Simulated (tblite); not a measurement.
# CH3ClNNaO: the cost of one run

Computed with tblite 0.8.0 and PySCF 2.14.0; each step states its level. No surroundings beyond the atoms listed, unless a continuum is named. Atoms count from 0, parts from 1.

### Step 1. Starting point

8 atoms, charge 0, multiplicity 1; geometry: rigid parts in contact. Parts: 1 = atoms 0–1, `[Na][Cl]`, charge 0; 2 = atoms 2–7, `NC=O`, charge 0.

### Step 2. Docking the parts with GFN2-xTB

The job: settings as JSON, then the geometry in Å.

```
{"job": {"kind": "dock", "xc": "GFN2-xTB", "basis": "xTB"}, "charge": 0, "multiplicity": 1, "parts": [{"atoms": "0-1", "charge": 0, "multiplicity": 1}, {"atoms": "2-7", "charge": 0, "multiplicity": 1}]}
Na     0.219655    -0.005277    -1.101071
Cl    -0.219655     0.005277     1.101071
N      3.201184    -2.069118    -0.481352
C      3.246155    -1.490408    -1.696414
O      2.295449    -1.042458    -2.278411
H      2.313076    -2.139310    -0.010337
H      4.018651    -2.431784    -0.026108
H      4.272088    -1.471307    -2.109461
```

Method: GFN2-xTB search for minima from random contacts, gas phase.

Command:

```sh
$ OMP_NUM_THREADS=1 python cluster_run.py task.json out
```

One launch serves the whole session: the jobs run in the order shown.

Q: Estimate the wall time of this first job on 1 thread of Intel Xeon Platinum 8488C, shared host.

About 4.9 s.
